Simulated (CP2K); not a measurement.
# Si2NH4Cl3 (SMILES Cl[SiH2]N[SiH](Cl)Cl): GFN1-xTB

Aim: the vertical ionisation energy of Si2NH4Cl3 at GFN1-xTB, from 2 runs. 

Program for the calculation: CP2K 2026.2.

2 further runs of the same task are left out: 2 set aside as unsound or not needed.

## Step 1: The system as given

Si2NH4Cl3 has 10 atoms, charge 0, and is taken as a singlet. As SMILES, `Cl[SiH2]N[SiH](Cl)Cl`. Geometry: a rough force-field guess. This is one conformer, not always the lowest.

Bond lengths: Cl1–Si2 2.064 Å, Si2–N3 1.710 Å, N3–Si4 1.650 Å, Si4–Cl5 2.029 Å, Si4–Cl6 2.064 Å, Si2–H7 1.485 Å, Si2–H8 1.464 Å, N3–H9 0.972 Å, Si4–H10 1.467 Å. Some angles: Cl1–Si2–N3 107.8°, Si2–N3–Si4 111.5°, N3–Si4–Cl5 110.4°, N3–Si4–Cl6 109.2°, Cl5–Si4–Cl6 106.0°, Cl1–Si2–H7 110.1°, Cl1–Si2–H8 105.6°, N3–Si2–H7 112.9°, N3–Si2–H8 107.9°, Si2–N3–H9 109.8°.

## Step 2: The energy at GFN1-xTB

Contents of run.inp:

```
&GLOBAL
    PROJECT_NAME run
    RUN_TYPE ENERGY
    PRINT_LEVEL MEDIUM
&END GLOBAL

&FORCE_EVAL
    METHOD QS
    &DFT
        # Quickstep
        &QS
            METHOD XTB
            EPS_DEFAULT 1.0E-10
            &XTB
                GFN_TYPE 1
                CHECK_ATOMIC_CHARGES F
            &END XTB
        &END QS
        # cluster boundary conditions
        &POISSON
            PERIODIC NONE
            POISSON_SOLVER ANALYTIC
        &END POISSON
        &SCF
            SCF_GUESS ATOMIC
            EPS_SCF 1.0E-07
            MAX_SCF 40
            &OT
                MINIMIZER DIIS
                PRECONDITIONER FULL_ALL
            &END OT
            &OUTER_SCF
                EPS_SCF 1.0E-07
                MAX_SCF 8
            &END OUTER_SCF
        &END SCF
        # extra output
        &PRINT
            &MOMENTS
                PERIODIC F
                REFERENCE COM
                MAX_MOMENT 1
            &END MOMENTS
            &MO_CUBES
                NLUMO 5
                NHOMO -1
                WRITE_CUBE F
            &END MO_CUBES
            &HIRSHFELD OFF
            &END HIRSHFELD
        &END PRINT
    &END DFT
    # atoms, cell and kinds
    &SUBSYS
        &CELL
            ABC 15.1 17.5 15.2
            PERIODIC NONE
        &END CELL
        &COORD
            Cl    -1.209700    -2.358000    -0.544200
            Si     0.364300    -1.364100     0.348400
            N     -0.196500     0.178800     0.826300
            Si     0.021900     1.298900    -0.365700
            Cl    -1.543900     1.273000    -1.656400
            Cl     0.041500     3.186200     0.469700
            H      1.519000    -1.296600    -0.583700
            H      0.674200    -2.125000     1.559600
            H     -1.118900     0.114500     1.127200
            H      1.273400     1.152800    -1.117900
        &END COORD
        &TOPOLOGY
            &CENTER_COORDINATES
            &END CENTER_COORDINATES
        &END TOPOLOGY
    &END SUBSYS
&END FORCE_EVAL
```

Command:

```console
$ OMP_NUM_THREADS=1 cp2k.psmp -i run.inp -o run.out
```

Standard output:

```text
CP2K| version string:                                       CP2K version 2026.2
[...]
 GLOBAL| Method name                                                        CP2K
[...]
 GLOBAL| Run type                                                         ENERGY
[...]
                             - Atoms:                                         10
[...]
                             - Spherical basis functions:                     57
[...]
 Number of electrons:                                                         38
[...]
     1 OT DIIS     0.15E+00    0.0     0.04319622       -22.0259564500 -2.20E+01
[...]
    13 OT DIIS     0.15E+00    0.0     0.00000004       -22.0918935003 -1.50E-12
  *** SCF run converged in    13 steps ***
[...]
 TB_DIPOLE| Moment [Debye]          0.59582275      -0.84693058       0.41405290
 TB_DIPOLE| Derivative [a.u.]       0.00000000       0.00000000       0.00000000
[...]
 ENERGY| Total FORCE_EVAL ( QS ) energy [hartree]            -22.091893500320239
[...]
```

It took 0.68 s on 1 thread of Arm Neoverse N1, shared host; peak memory 0.15 GiB.

## Step 3: The doublet cation, same level

Contents of run.inp:

```
&GLOBAL
  PROJECT_NAME run
  RUN_TYPE ENERGY
  PRINT_LEVEL MEDIUM
&END GLOBAL

&FORCE_EVAL
  METHOD Quickstep
  &DFT
    CHARGE 1
    MULTIPLICITY 2
    SPIN_POLARIZED T
    &QS
      METHOD XTB
      EPS_DEFAULT 1.0E-10
      &XTB
        GFN_TYPE 1
        CHECK_ATOMIC_CHARGES F
      &END XTB
    &END QS
    &POISSON
      PERIODIC NONE
      POISSON_SOLVER ANALYTIC
    &END POISSON
    &SCF
      SCF_GUESS ATOMIC
      EPS_SCF 1.0E-07
      MAX_SCF 30
      &OT
        MINIMIZER DIIS
        PRECONDITIONER FULL_ALL
      &END OT
      &OUTER_SCF
        EPS_SCF 1.0E-07
        MAX_SCF 5
      &END OUTER_SCF
    &END SCF
    &PRINT
      &MOMENTS
        PERIODIC F
        REFERENCE COM
        MAX_MOMENT 1
      &END MOMENTS
      &MO_CUBES
        NLUMO 5
        NHOMO -1
        WRITE_CUBE F
      &END MO_CUBES
      &HIRSHFELD OFF
      &END HIRSHFELD
    &END PRINT
  &END DFT
  &SUBSYS
    &CELL
      ABC 15.1 17.5 15.2
      PERIODIC NONE
    &END CELL
    &COORD
      Cl    -1.209700    -2.358000    -0.544200
      Si     0.364300    -1.364100     0.348400
      N     -0.196500     0.178800     0.826300
      Si     0.021900     1.298900    -0.365700
      Cl    -1.543900     1.273000    -1.656400
      Cl     0.041500     3.186200     0.469700
      H      1.519000    -1.296600    -0.583700
      H      0.674200    -2.125000     1.559600
      H     -1.118900     0.114500     1.127200
      H      1.273400     1.152800    -1.117900
    &END COORD
    &TOPOLOGY
      &CENTER_COORDINATES
      &END CENTER_COORDINATES
    &END TOPOLOGY
  &END SUBSYS
&END FORCE_EVAL
```

Command:

```console
$ OMP_NUM_THREADS=1 cp2k.psmp -i run.inp -o run.out
```

Standard output:

```text
CP2K| version string:                                       CP2K version 2026.2
[...]
 GLOBAL| Method name                                                        CP2K
[...]
 GLOBAL| Run type                                                         ENERGY
[...]
                             - Atoms:                                         10
[...]
                             - Spherical basis functions:                     57
[...]
 Number of electrons:                                                         19
[...]
     1 OT DIIS     0.15E+00    0.0     0.03033761       -21.4646554595 -2.15E+01
[...]
    16 OT DIIS     0.15E+00    0.0     0.00000009       -21.5738361019 -3.83E-11
  *** SCF run converged in    16 steps ***
[...]
 TB_DIPOLE| Moment [Debye]          1.10259685      -1.64770534       1.06759048
 TB_DIPOLE| Derivative [a.u.]       0.00000000       0.00000000       0.00000000
[...]
 ENERGY| Total FORCE_EVAL ( QS ) energy [hartree]            -21.573836101945254
[...]
```

It took 1.6 s on 1 thread of Arm Neoverse N1, shared host; peak memory 0.15 GiB.

## Step 4: Summary of results

Level: GFN1-xTB.

| quantity | value |
| --- | --- |
| singlet Si2NH4Cl3: total energy | -22.09189 Eh |
| singlet Si2NH4Cl3: dipole moment (from atomic charges alone) | 1.12 D |
| singlet Si2NH4Cl3: HOMO energy | -11.51 eV |
| singlet Si2NH4Cl3: dispersion energy | -15.96 kJ/mol |
| doublet cation: total energy | -21.57384 Eh |
| doublet cation: HOMO energy (highest over α and β) | -16.48 eV |
| doublet cation: dispersion energy | -15.96 kJ/mol |
| vertical ionisation energy (to the doublet cation) | 14.097 eV |

In words: Removing an electron at fixed nuclei costs 14.10 eV (325 kcal/mol). No empirical shift is applied, and without it xTB methods put this difference several eV too high. The dipole (singlet Si2NH4Cl3) comes from point charges on the atoms alone, without atomic dipoles, so it is partial.
